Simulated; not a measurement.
# ZnCl2: the cost of one run

Method: DFT PBE, scalar-relativistic, plane waves, PAW.

4 further runs of the same task are left out: 3 that didn't finish, 1 set aside as unsound or not needed.

## (1) The structure to begin with

Symmetry: P4/mmm, No. 123, tetragonal system. The conventional cell has a = 3.470 Å, b = 3.470 Å, c = 4.907 Å, α = 90.00°, β = 90.00°, γ = 90.00°. Zn (site symmetry 4/mmm) has 6 Cl at 2.45 Å as nearest neighbours. Around Cl (site symmetry 4/mmm) lie 2 Zn at 2.45 Å. Around Cl (site symmetry 4/mmm) lie 4 Zn at 2.45 Å.

Structure file:

```
CELL_PARAMETERS angstrom
3.46958 0.00000 0.00000
0.00000 3.46958 0.00000
0.00000 0.00000 4.90673
ATOMIC_POSITIONS crystal
Zn 0.00000 0.00000 0.00000
Cl 0.00000 0.00000 0.50000
Cl 0.50000 0.50000 0.00000
```

The cell is invented: ordered vacancies on the cation sites of rock salt (P4/mmm, No. 123). Its size is a rough estimate.

## (2) Probe: one point on a coarse mesh

input.yaml

```yaml
crystal:
  lattice:
    - [3.46958285, 0.0, 0.0]
    - [0.0, 3.46958285, 0.0]
    - [0.0, 0.0, 4.90673113]
  atoms:
    - { symbol: Zn, position: [0.0, 0.0, 0.0] }
    - { symbol: Cl, position: [0.0, 0.0, 0.5] }
    - { symbol: Cl, position: [0.5, 0.5, 0.0] }
basis:
  ecutwfc: 420
kpoints:
  mp_grid: { grid: [6, 6, 4] }
hamiltonian:
  xc: pbe
scf:
  occupations: { method: gaussian, width: 0.1 }
  lower_state_search: "off"
output:
  forces: true
  stress: true
  eigenvalues: true
```

Run with:

```bash
$ dft run input.yaml --threads 1 --pin off --max-ram 2048MiB --backend cpu --events-out ev --progress --plain --runs-dir out
```

**Question.** How long does this run take on 1 thread of Intel Xeon Platinum 8259CL at 2.50GHz (Skylake/Cascade Lake), shared host, and how much memory does it need?

About 2.3 s, with a peak of 0.39 GiB.
